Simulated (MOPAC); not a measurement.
# SnH3F (SMILES [F][SnH3]): PM6-D3H4

Wanted: a geometry optimisation of SnH3F. 

The calculation is run with MOPAC 23.2.5.

5 further runs of the same task are left out: 5 set aside as unsound or not needed.

**1. Starting point**

SnH3F: 5 atoms, total charge 0, spin state singlet. As SMILES, `[F][SnH3]`. All atoms were displaced at random from a relaxed shape. The run starts from this shape.

Bond lengths: F1–Sn2 1.911 Å, Sn2–H3 1.706 Å, Sn2–H4 1.707 Å, Sn2–H5 1.687 Å. Angles: F1–Sn2–H3 104.5°, F1–Sn2–H4 104.3°, F1–Sn2–H5 105.0°, H3–Sn2–H4 112.7°, H3–Sn2–H5 115.6°, H4–Sn2–H5 113.3°.

**2. A structure relaxation at PM6-D3H4**

File job.mop:

```
PM6-D3H4 DISP CHARGE=0 BONDS GNORM=0.05 CYCLES=300 GRADIENTS AUX(PRECISION=6) T=10M THREADS=1
FH3Sn optimise

F     -1.275723     0.721048     0.994976
Sn     0.102940    -0.046731    -0.082532
H     -0.544907    -0.060512    -1.660881
H      0.312697    -1.615399     0.557165
H      1.443930     0.951554     0.145728
```

The run is started by

```bash
$ mopac job.mop
```

job.out:

```text
MOPAC v23.2.5
PM6-D3H4 CALCULATION RESULTS
[...]
 *  GNORM      - EXIT WHEN GRADIENT NORM DROPS BELOW 0.050
[...]
           Empirical Formula: H3 F Sn  =     5 atoms
      MOLECULAR POINT GROUP   :   C1
[...]
 CYCLE:     1 TIME:   0.008 TIME LEFT: 10.00M  GRAD.:    88.365 HEAT: -30.31935
[...]
 CYCLE:    16 TIME:   0.000 TIME LEFT: 10.00M  GRAD.:     0.031 HEAT: -33.43093
[...]
     SCF FIELD WAS ACHIEVED
[...]
                              SUM =        -33.43093 KCAL/MOL = FINAL HEAT OF FORMATION
          TOTAL ENERGY            =       -585.40076 EV
          ELECTRONIC ENERGY       =       -952.24712 EV
          CORE-CORE REPULSION     =        366.84636 EV
          COSMO AREA              =         93.01 SQUARE ANGSTROMS
          COSMO VOLUME            =         80.06 CUBIC ANGSTROMS
          GRADIENT NORM           =          0.03129          =       0.01399 PER ATOM
          IONIZATION POTENTIAL    =         11.810718 EV
          HOMO LUMO ENERGIES (EV) =        -11.811  1.210
          NO. OF FILLED LEVELS    =          7
          MOLECULAR WEIGHT        =        140.7121         POINT GROUP:  C3v
[...]
                             CARTESIAN COORDINATES
   1    F       -1.318965515     0.748650746     1.030092864
   2   Sn        0.128322886    -0.067487215    -0.103078012
   3    H       -0.571461913    -0.016032789    -1.641684290
   4    H        0.282103136    -1.601967068     0.590759541
   5    H        1.413372646     0.999043292     0.163432829
           Empirical Formula: H3 F Sn  =     5 atoms
      MOLECULAR POINT GROUP   :   C3v
[...]
              NET ATOMIC CHARGES AND DIPOLE CONTRIBUTIONS
  ATOM NO.   TYPE          CHARGE      No. of ELECS.   s-Pop       p-Pop
    1          F          -0.537651        7.5377     1.97968     5.55797
    2         Sn           0.635422        3.3646     1.28751     2.07707
    3          H          -0.032584        1.0326     1.03258
    4          H          -0.032600        1.0326     1.03260
    5          H          -0.032587        1.0326     1.03259
 DIPOLE           X         Y         Z       TOTAL
 POINT-CHG.     3.622    -2.042    -2.836     5.033
 HYBRID        -0.527     0.297     0.413     0.733
 SUM            3.095    -1.745    -2.423     4.300
[...]
 * JOB ENDED NORMALLY *
[...]
```

It took 0.06 s on 1 thread of Arm Neoverse N1, shared host.

Steps, from the record of the run:

| step | energy from the first frame kept (eV) | largest force (eV/Å) |
| --- | --- | --- |
| 0 | 0.0000 | 2.9173 |
| 1 | -0.0689 | 1.7555 |
| 2 | -0.1069 | 0.7634 |
| 3 | -0.1250 | 0.6321 |
| 4 | -0.1302 | 0.1682 |
| 5 | -0.1312 | 0.1348 |
| 6 | -0.1337 | 0.1483 |
| 7 | -0.1346 | 0.0345 |
| 8 | -0.1347 | 0.0387 |
| 9 | -0.1349 | 0.0419 |
| 10 | -0.1349 | 0.0168 |
| 11 | -0.1349 | 0.0067 |
| 12 | -0.1349 | 0.0017 |
| 13 | -0.1349 | 0.0015 |
| 14 | -0.1349 | 0.0022 |
| 15 | -0.1349 | 0.0008 |

After the run. Bond lengths: F1–Sn2 2.011 Å, Sn2–H3 1.691 Å, Sn2–H4 1.691 Å, Sn2–H5 1.691 Å. Angles: F1–Sn2–H3 101.7°, F1–Sn2–H4 101.7°, F1–Sn2–H5 101.7°, H3–Sn2–H4 116.0°, H3–Sn2–H5 116.0°, H4–Sn2–H5 116.0°.

**3. Outcome**

Level: PM6-D3H4.

```
               quantity           value
total energy at the end    -21.51308 Eh
          dipole moment          4.30 D
            HOMO energy       -11.81 eV
            LUMO energy         1.21 eV
          HOMO–LUMO gap        13.02 eV
      dispersion energy    -1.55 kJ/mol
      heat of formation  -33.4 kcal/mol
```

What this shows: At the final geometry: Bond lengths: F1–Sn2 2.011 Å, Sn2–H3 1.691 Å, Sn2–H4 1.691 Å, Sn2–H5 1.691 Å. Angles: F1–Sn2–H3 101.7°, F1–Sn2–H4 101.7°, F1–Sn2–H5 101.7°, H3–Sn2–H4 116.0°, H3–Sn2–H5 116.0°, H4–Sn2–H5 116.0°. The optimisation took 15 steps and changed the energy by -0.135 eV.
